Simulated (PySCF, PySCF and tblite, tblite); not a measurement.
# C₅H₈N₂OS: a path driven as pyramidal inversion, and NMR exchange

How fast is pyramidal inversion in C₅H₈N₂OS (`Cn1ccnc1[S@](C)=O`), and when do the exchanging lines merge?

Programs: PySCF 2.14.0 with density-fitted response routines of our own, and tblite 0.8.0. All values are computed, except where a source is named. Atoms count from 0 throughout.

## (1) The starting structure

17 atoms, charge 0, multiplicity 1; geometry from: force field or distance geometry start.

Bonds of the start (Å): C0–H10 1.10, C0–H11 1.09, C0–H9 1.10, C0–N1 1.45, C2–C3 1.38, C2–H12 1.09, C3–H13 1.07, C3–N4 1.38, C5–S6 1.82, C7–H14 1.10, C7–H15 1.09, C7–H16 1.10, N1–C2 1.35, N1–C5 1.37, N4–C5 1.31, S6–C7 1.81, S6–O8 1.51.

## (2) GFN2-xTB relaxation, start minimum

The job: settings as JSON, then the geometry in Å.

```
{"job": {"xc": "GFN2-xTB", "basis": "xTB", "kind": "relax"}, "charge": 0, "multiplicity": 1}
C     -1.484500    -1.441100     0.714500
N     -1.133100    -0.194200     0.065400
C     -1.923900     0.527000    -0.754800
C     -1.180100     1.629000    -1.126700
N      0.055400     1.572600    -0.521200
C      0.064300     0.462200     0.180100
S      1.496100    -0.049200     1.172400
C      2.771400     0.348700    -0.042900
O      1.423600    -1.549600     1.306500
H     -1.291400    -1.361700     1.790000
H     -2.564200    -1.622100     0.566600
H     -0.922900    -2.250900     0.260300
H     -2.942800     0.228000    -1.006900
H     -1.458200     2.437700    -1.772200
H      2.801400     1.433300    -0.201400
H      3.728500     0.005500     0.346800
H      2.553300    -0.163300    -0.986500
```

Run with:

```sh
$ OMP_NUM_THREADS=1 python ens_run.py task.json out
```

This one command runs the whole study; its stages follow in the order run.

The log of the run:

```text
step      E/eV     max force
  0    -759.75361    1.927
  1    -759.84439    0.859
  2    -759.86269    0.381
  3    -759.87366    0.250
  4    -759.87809    0.182
  5    -759.88294    0.163
  6    -759.88576    0.116
  7    -759.88786    0.128
  8    -759.88928    0.099
  9    -759.89043    0.084
 10    -759.89137    0.078
 11    -759.89208    0.085
 12    -759.89266    0.065
 13    -759.89325    0.076
 14    -759.89390    0.075
 15    -759.89456    0.067
 16    -759.89515    0.075
 17    -759.89569    0.085
 18    -759.89626    0.080
 19    -759.89688    0.059
 20    -759.89744    0.060
 21    -759.89787    0.042
 22    -759.89821    0.051
 23    -759.89855    0.051
 24    -759.89892    0.048
 25    -759.89929    0.047
 26    -759.89962    0.047
 27    -759.89993    0.047
 28    -759.90032    0.048
 29    -759.90080    0.075
 30    -759.90132    0.075
 31    -759.90175    0.049
 32    -759.90208    0.043
 33    -759.90235    0.041
 34    -759.90262    0.045
 35    -759.90295    0.053
 36    -759.90336    0.069
 37    -759.90387    0.075
 38    -759.90444    0.067
 39    -759.90499    0.065
 40    -759.90550    0.055
 41    -759.90599    0.053
 42    -759.90645    0.055
 43    -759.90680    0.042
 44    -759.90701    0.039
 45    -759.90719    0.037
 46    -759.90738    0.038
 47    -759.90761    0.038
 48    -759.90790    0.035
 49    -759.90810    0.029
 50    -759.90841    0.031
 51    -759.90868    0.038
 52    -759.90896    0.047
 53    -759.90926    0.053
 54    -759.90969    0.053
 55    -759.91027    0.050
 56    -759.91094    0.055
 57    -759.91158    0.059
 58    -759.91204    0.054
 59    -759.91227    0.077
 60    -759.91274    0.042
 61    -759.91306    0.040
 62    -759.91336    0.041
 63    -759.91372    0.043
 64    -759.91414    0.052
 65    -759.91460    0.050
 66    -759.91508    0.052
 67    -759.91558    0.066
 68    -759.91607    0.060
 69    -759.91646    0.039
 70    -759.91671    0.037
 71    -759.91690    0.033
 72    -759.91711    0.038
 73    -759.91739    0.040
 74    -759.91766    0.048
 75    -759.91770    0.060
 76    -759.91801    0.051
 77    -759.91814    0.030
 78    -759.91837    0.023
 79    -759.91857    0.026
 80    -759.91870    0.030
 81    -759.91881    0.031
 82    -759.91893    0.030
 83    -759.91907    0.033
 84    -759.91924    0.031
 85    -759.91942    0.035
 86    -759.91963    0.036
 87    -759.91991    0.044
 88    -759.92029    0.062
 89    -759.92080    0.061
 90    -759.92138    0.084
 91    -759.92205    0.075
 92    -759.92285    0.074
 93    -759.92417    0.088
 94    -759.92488    0.089
 95    -759.92545    0.112
 96    -759.92638    0.068
 97    -759.92720    0.048
 98    -759.92785    0.047
 99    -759.92820    0.059
100    -759.92847    0.043
101    -759.92868    0.030
102    -759.92884    0.036
103    -759.92896    0.024
104    -759.92909    0.017
105    -759.92915    0.018
106    -759.92920    0.019
107    -759.92927    0.017
108    -759.92934    0.015
109    -759.92940    0.016
110    -759.92945    0.016
111    -759.92950    0.016
112    -759.92955    0.020
113    -759.92960    0.019
114    -759.92965    0.018
115    -759.92970    0.020
116    -759.92975    0.020
117    -759.92980    0.020
118    -759.92983    0.013
119    -759.92984    0.012
120    -759.92986    0.007
121    -759.92987    0.009
122    -759.92989    0.010
123    -759.92991    0.011
124    -759.92994    0.011
125    -759.92996    0.011
126    -759.92999    0.013
127    -759.93001    0.010
128    -759.93002    0.008
129    -759.93004    0.007
130    -759.93005    0.009
131    -759.93006    0.010
132    -759.93008    0.010
133    -759.93011    0.014
134    -759.93013    0.014
135    -759.93018    0.016
136    -759.93023    0.020
137    -759.93031    0.021
138    -759.93042    0.030
139    -759.93057    0.042
140    -759.93079    0.049
141    -759.93108    0.050
142    -759.93134    0.046
143    -759.93150    0.023
144    -759.93156    0.040
145    -759.93153    0.036
146    -759.93166    0.018
147    -759.93167    0.025
148    -759.93172    0.012
149    -759.93176    0.011
150    -759.93178    0.008
151    -759.93179    0.009
152    -759.93180    0.010
153    -759.93181    0.007
154    -759.93181    0.005
155    -759.93181    0.004
156    -759.93182    0.004
157    -759.93182    0.004
158    -759.93182    0.005
159    -759.93182    0.003
160    -759.93182    0.002
```

Relaxing gained 0.178 eV and moved the atoms by 0.35 Å on average (rms).

## (3) Relaxed scan, inversion

The job: settings as JSON, then the geometry in Å.

```
{"job": {"xc": "GFN2-xTB", "basis": "xTB", "coordinate": [["t", [8, 5, 7, 6], 0.3333333333333333], ["t", [5, 7, 8, 6], 0.3333333333333333], ["t", [7, 8, 5, 6], 0.3333333333333333]], "kind": "drive"}, "charge": 0, "multiplicity": 1}
C     -1.541255    -1.409871     0.770392
N     -1.121825    -0.204713     0.108258
C     -1.908668     0.602378    -0.660560
C     -1.117989     1.643146    -1.061091
N      0.129547     1.491689    -0.555958
C      0.104323     0.372525     0.128545
S      1.504122    -0.241197     1.094784
C      2.757564     0.360286    -0.106222
O      1.469051    -1.707091     0.964235
H     -2.038109    -1.171668     1.714152
H     -2.237240    -1.953975     0.132256
H     -0.670465    -2.030917     0.973497
H     -2.934407     0.369948    -0.859790
H     -1.362409     2.483059    -1.678785
H      2.543749     1.403658    -0.303074
H      3.738197     0.235156     0.341425
H      2.678817    -0.230381    -1.011972
```

The log of the run:

```text
point  coordinate     E/eV
  0    -38.000     -759.80548
  1    -29.800     -759.41781
  2    -20.400     -758.80616
  3     -9.300     -758.00888
  4     20.400     -758.80875
  5     29.700     -759.41246
  6     37.900     -759.80083
  7     44.500     -759.92813
```

The highest point is number 3, 41.4 kcal/mol above the first.

## (4) Nudged elastic band, leg 1

Changed since step 3:

```diff
@@ -1,2 +1,2 @@
-{"job": {"xc": "GFN2-xTB", "basis": "xTB", "coordinate": [["t", [8, 5, 7, 6], 0.3333333333333333], ["t", [5, 7, 8, 6], 0.3333333333333333], ["t", [7, 8, 5, 6], 0.3333333333333333]], "kind": "drive"}, "charge": 0, "multiplicity": 1}
+{"job": {"xc": "GFN2-xTB", "basis": "xTB", "kind": "neb"}, "charge": 0, "multiplicity": 1}
 C     -1.541255    -1.409871     0.770392
```

The log of the run:

```text
image   E - E0 / eV
  0       0.0000
  1       0.0624
  2       1.3351
  3       0.0664
  4       0.0191
  5       0.0099
  6       0.0000
```

The run did not converge, so its numbers are no properties of the molecule.

## (5) Saddle search, leg 1

The job: settings as JSON, then the geometry in Å.

```
{"job": {"xc": "GFN2-xTB", "basis": "xTB", "kind": "saddle"}, "charge": 0, "multiplicity": 1}
C     -1.623260    -1.419508     0.765767
N     -1.226255    -0.239213     0.050766
C     -2.061997     0.735118    -0.435660
C     -1.269921     1.643497    -1.073534
N      0.033787     1.260073    -1.002656
C      0.017302     0.139683    -0.323961
S      1.496720    -0.471435     0.438040
C      3.055830     0.382191    -0.094955
O      1.505005    -1.785236     1.145367
H     -2.292834    -1.150267     1.582853
H     -2.141772    -2.111406     0.097538
H     -0.742220    -1.907217     1.176954
H     -3.120028     0.692508    -0.282460
H     -1.545514     2.544170    -1.582679
H      2.670035     1.363752    -0.334940
H      3.650571     0.373891     0.808674
H      3.594551    -0.050602    -0.935116
```

The log of the run:

```text
step      E/eV     max force
  0    -758.00888   4.7286
  1    -757.82323   4.3965
  2    -757.50942   3.6989
  3    -757.35891   2.8241
  4    -757.31852   1.6674
  5    -757.39470   0.5652
  6    -757.49024   0.4181
  7    -757.53243   0.3903
  8    -757.54885   0.2918
  9    -757.55096   0.1398
 10    -757.54714   0.3546
 11    -757.55169   0.0081
 12    -757.55170   0.0010
lowest wavenumbers (cm-1): -885.6 54.9 110.6 117.3 152.7 163.1
```

Point group Cs; 1 imaginary mode, 886i cm⁻¹, carried by S6, O8, C5, C7. Steps downhill from it reached both ends.

## (6) Shieldings, start: PBE0/pcSseg-1

The job: settings as JSON, then the geometry in Å.

```
{"job": {"kind": "nmr", "xc": "PBE0", "basis": "pcSseg-1", "pop": false}, "charge": 0, "multiplicity": 1}
C     -1.541255    -1.409871     0.770392
N     -1.121825    -0.204713     0.108258
C     -1.908668     0.602378    -0.660560
C     -1.117989     1.643146    -1.061091
N      0.129547     1.491689    -0.555958
C      0.104323     0.372525     0.128545
S      1.504122    -0.241197     1.094784
C      2.757564     0.360286    -0.106222
O      1.469051    -1.707091     0.964235
H     -2.038109    -1.171668     1.714152
H     -2.237240    -1.953975     0.132256
H     -0.670465    -2.030917     0.973497
H     -2.934407     0.369948    -0.859790
H     -1.362409     2.483059    -1.678785
H      2.543749     1.403658    -0.303074
H      3.738197     0.235156     0.341425
H      2.678817    -0.230381    -1.011972
```

The log of the run:

```text
coarse grid: 15224 points
cycle   1  E = -777.3264048868  dE =  1.942e+00  |g| = 9.512e-01  |ddm| = 3.984e+00
cycle   2  E = -776.5536504220  dE =  7.728e-01  |g| = 2.159e+00  |ddm| = 3.659e+00
cycle   3  E = -777.4959284437  dE = -9.423e-01  |g| = 2.190e-01  |ddm| = 3.067e+00
cycle   4  E = -777.5023531198  dE = -6.425e-03  |g| = 1.596e-01  |ddm| = 4.109e-01
cycle   5  E = -777.5075938588  dE = -5.241e-03  |g| = 4.995e-02  |ddm| = 1.730e-01
cycle   6  E = -777.5081337397  dE = -5.399e-04  |g| = 1.062e-02  |ddm| = 4.598e-02
cycle   7  E = -777.5081594612  dE = -2.572e-05  |g| = 2.566e-03  |ddm| = 1.208e-02
cycle   8  E = -777.5081608808  dE = -1.420e-06  |g| = 7.254e-04  |ddm| = 2.978e-03
final grid: 143960 points
cycle   9  E = -777.5706871761  dE = -3.337e-05  |g| = 1.113e-02  |ddm| = 3.218e-02
cycle  10  E = -777.5706503196  dE =  3.686e-05  |g| = 1.724e-02  |ddm| = 2.901e-02
cycle  11  E = -777.5707135619  dE = -6.324e-05  |g| = 3.141e-03  |ddm| = 2.069e-02
cycle  12  E = -777.5707154878  dE = -1.926e-06  |g| = 3.616e-04  |ddm| = 3.056e-03
cycle  13  E = -777.5707155117  dE = -2.384e-08  |g| = 2.021e-04  |ddm| = 4.866e-04
cycle  14  E = -777.5707155201  dE = -8.411e-09  |g| = 4.837e-05  |ddm| = 1.811e-04
cycle  15  E = -777.5707155206  dE = -5.020e-10  |g| = 2.123e-05  |ddm| = 6.811e-05
converged SCF energy = -777.5707155206

GIAO shielding tensors (ppm)
atom      isotropic    diamagn.    paramagn.     s11        s22        s33       span
  0 C      154.995     245.692     -90.697    134.487    142.716    187.782     53.295
  1 N       73.470     334.471    -261.001    -36.916     83.607    173.719    210.635
  2 C       58.228     254.160    -195.933    -16.010     66.822    123.872    139.882
  3 C       52.453     256.074    -203.621    -28.621     50.698    135.283    163.904
  4 N      -36.739     333.399    -370.138   -251.007    -88.678    229.467    480.474
  5 C       35.436     264.046    -228.609    -28.464     36.630     98.143    126.607
  6 S      164.432    1052.600    -888.169    -11.225     92.662    411.858    423.084
  7 C      137.589     254.029    -116.440    103.140    127.906    181.720     78.579
  8 O      302.093     398.019     -95.926     85.898    324.381    496.002    410.104
  9 H       28.269      28.735      -0.466     24.716     25.086     35.007     10.291
 10 H       28.194      29.274      -1.080     23.048     26.981     34.553     11.505
 11 H       25.892      29.896      -4.004     17.696     27.816     32.165     14.469
 12 H       24.793      31.841      -7.048     22.168     24.952     27.258      5.090
 13 H       24.479      31.495      -7.016     21.711     25.294     26.431      4.720
 14 H       27.913      30.806      -2.894     22.291     28.192     33.255     10.963
 15 H       28.725      28.134       0.591     25.847     26.475     33.853      8.006
 16 H       28.796      31.168      -2.372     26.082     27.541     32.766      6.684
```

Wall time 27 s (1 thread of Arm Neoverse V2, shared host); peak memory 0.9 GiB.

Key values: HOMO -6.61 eV, LUMO -0.19 eV; dipole 2.15 D.

## (7) Shieldings, saddle of leg 1: PBE0/pcSseg-1

The job: settings as JSON, then the geometry in Å.

```
{"job": {"kind": "nmr", "xc": "PBE0", "basis": "pcSseg-1", "pop": false}, "charge": 0, "multiplicity": 1}
C     -1.613517    -1.423118     0.769219
N     -1.216647    -0.223441     0.086088
C     -2.054468     0.710306    -0.486806
C     -1.255572     1.675441    -1.019032
N      0.058118     1.379743    -0.799872
C      0.030333     0.247115    -0.142535
S      1.501708    -0.526021     0.359682
C      3.019061     0.376606    -0.110322
O      1.521927    -1.827731     1.116967
H     -2.236792    -1.175658     1.630987
H     -2.181706    -2.068079     0.095768
H     -0.726785    -1.954108     1.109703
H     -3.117645     0.596337    -0.458841
H     -1.526004     2.566735    -1.546838
H      2.612131     1.239434    -0.625295
H      3.565504     0.652729     0.785459
H      3.620355    -0.246288    -0.764332
```

The log of the run:

```text
coarse grid: 15224 points
cycle   1  E = -777.2683989729  dE =  1.977e+00  |g| = 9.199e-01  |ddm| = 3.974e+00
cycle   2  E = -776.5377259442  dE =  7.307e-01  |g| = 2.087e+00  |ddm| = 3.216e+00
cycle   3  E = -777.4326573221  dE = -8.949e-01  |g| = 2.070e-01  |ddm| = 2.553e+00
cycle   4  E = -777.4382109237  dE = -5.554e-03  |g| = 1.587e-01  |ddm| = 3.855e-01
cycle   5  E = -777.4434233643  dE = -5.212e-03  |g| = 4.415e-02  |ddm| = 1.595e-01
cycle   6  E = -777.4438509281  dE = -4.276e-04  |g| = 1.173e-02  |ddm| = 4.434e-02
cycle   7  E = -777.4438804076  dE = -2.948e-05  |g| = 3.662e-03  |ddm| = 1.279e-02
cycle   8  E = -777.4438833092  dE = -2.902e-06  |g| = 8.643e-04  |ddm| = 3.526e-03
final grid: 143960 points
cycle   9  E = -777.5072165975  dE = -3.192e-05  |g| = 1.099e-02  |ddm| = 3.011e-02
cycle  10  E = -777.5071761436  dE =  4.045e-05  |g| = 1.743e-02  |ddm| = 2.730e-02
cycle  11  E = -777.5072430390  dE = -6.690e-05  |g| = 3.120e-03  |ddm| = 1.938e-02
cycle  12  E = -777.5072448966  dE = -1.858e-06  |g| = 3.778e-04  |ddm| = 2.890e-03
cycle  13  E = -777.5072449225  dE = -2.589e-08  |g| = 2.144e-04  |ddm| = 5.203e-04
cycle  14  E = -777.5072449320  dE = -9.491e-09  |g| = 4.692e-05  |ddm| = 1.796e-04
cycle  15  E = -777.5072449324  dE = -4.341e-10  |g| = 2.396e-05  |ddm| = 6.217e-05
converged SCF energy = -777.5072449324

GIAO shielding tensors (ppm)
atom      isotropic    diamagn.    paramagn.     s11        s22        s33       span
  0 C      155.882     245.652     -89.770    134.331    144.281    189.034     54.702
  1 N       93.261     334.664    -241.403     -1.640    113.797    167.626    169.266
  2 C       63.489     252.916    -189.427     -6.263     72.249    124.481    130.744
  3 C       51.295     255.323    -204.029    -32.149     53.068    132.965    165.114
  4 N        2.551     333.878    -331.327   -180.472    -34.365    222.489    402.961
  5 C       43.279     261.415    -218.136    -22.501     73.249     79.089    101.591
  6 S      321.695    1057.102    -735.406    114.980    247.205    602.901    487.921
  7 C      146.785     253.867    -107.082    126.470    128.166    185.720     59.249
  8 O      385.043     399.197     -14.155    166.769    199.078    789.280    622.511
  9 H       28.362      28.978      -0.617     24.010     25.943     35.131     11.121
 10 H       28.362      28.978      -0.617     24.010     25.944     35.131     11.121
 11 H       26.711      30.320      -3.609     18.534     28.657     32.943     14.408
 12 H       25.074      31.423      -6.349     22.525     25.152     27.546      5.021
 13 H       24.620      31.191      -6.572     22.128     25.238     26.493      4.365
 14 H       27.245      30.676      -3.431     21.022     27.095     33.619     12.597
 15 H       27.604      27.979      -0.375     22.580     26.501     33.730     11.150
 16 H       27.602      27.981      -0.378     22.577     26.500     33.731     11.154
```

It took 26 s on 1 thread of Arm Neoverse V2, shared host; peak memory 0.94 GiB.

In short: HOMO -5.10 eV, LUMO -0.59 eV; dipole 1.39 D.

## (8) Barriers, rates and exchange

The job: settings as JSON, then the geometry in Å.

```
{"job": {"smiles": "Cn1ccnc1S(C)=O", "charge": 0, "mult": 1, "motion": "inversion", "what": "sulfoxide", "atoms": [6], "drives": [{"terms": [["t", [8, 5, 7, 6], 0.3333333333333333], ["t", [5, 7, 8, 6], 0.3333333333333333], ["t", [7, 8, 5, 6], 0.3333333333333333]], "neg": true, "n": 8}], "study": "path", "level": {"kind": "nmr", "xc": "PBE0", "basis": "pcSseg-1"}, "fields": [270, 500, 700], "first": 3, "seed": 117, "kind": "path"}, "charge": 0, "multiplicity": 1}
C     -1.541255    -1.409871     0.770392
N     -1.121825    -0.204713     0.108258
C     -1.908668     0.602378    -0.660560
C     -1.117989     1.643146    -1.061091
N      0.129547     1.491689    -0.555958
C      0.104323     0.372525     0.128545
S      1.504122    -0.241197     1.094784
C      2.757564     0.360286    -0.106222
O      1.469051    -1.707091     0.964235
H     -2.038109    -1.171668     1.714152
H     -2.237240    -1.953975     0.132256
H     -0.670465    -2.030917     0.973497
H     -2.934407     0.369948    -0.859790
H     -1.362409     2.483059    -1.678785
H      2.543749     1.403658    -0.303074
H      3.738197     0.235156     0.341425
H      2.678817    -0.230381    -1.011972
```

The log of the run:

```text
stationary points (kcal/mol above the start)
  n  kind          group   xTB      DFT    lowest mode
  0  minimum      C1       0.00     0.00      34.6
  1  saddle       Cs      54.89    40.17    -885.6
  2  minimum      C1       0.00     0.00      35.0

GFN2-xTB energies: T/K, barrier G, reaction G (kcal/mol), k forward, k back (1/s)
 150.00    53.57    -0.00   2.77e-66   2.74e-66
 200.00    53.57    -0.00   1.22e-46   1.21e-46
 250.00    53.57    -0.00   7.76e-35   7.71e-35
 298.15    53.58    -0.00   3.33e-27   3.32e-27
 350.00    53.59    -0.00   2.51e-21    2.5e-21
 400.00    53.62    -0.00   4.24e-17   4.22e-17
 500.00    53.69    -0.00   3.56e-11   3.56e-11

PBE0/pcSseg-1 + D3(BJ) energies: T/K, barrier G, reaction G (kcal/mol), k forward, k back (1/s)
 150.00    38.86    -0.00   7.57e-45   7.48e-45
 200.00    38.85    -0.00   1.46e-30   1.45e-30
 250.00    38.85    -0.00   5.64e-22    5.6e-22
 298.15    38.86    -0.00   2.03e-16   2.02e-16
 350.00    38.88    -0.00   3.86e-12   3.84e-12
 400.00    38.90    -0.00   4.63e-09   4.61e-09
 500.00    38.97    -0.00   9.61e-05   9.59e-05
```

Barriers by level (kcal/mol; entropies in cal/(mol K)). Zero-point and thermal terms come from xTB in every row. ΔG‡ leaves symmetry out; the rate counts one path; effective ΔG‡, where given, is the barrier that would give that rate by Eyring's equation alone:

```
                 level    ΔE‡  with zero-point    ΔH‡   ΔS‡  ΔG‡ (298 K)  ΔE of reaction  k at 298 K (1/s)  effective ΔG‡
              GFN2-xTB  54.89            53.59  53.52  -0.2        53.58            0.00           3.3e-27          53.58
PBE0/pcSseg-1 + D3(BJ)  40.17            38.88  38.81  -0.2        38.86            0.00             2e-16          38.86
```

(Part 1 of 2 ends here.)
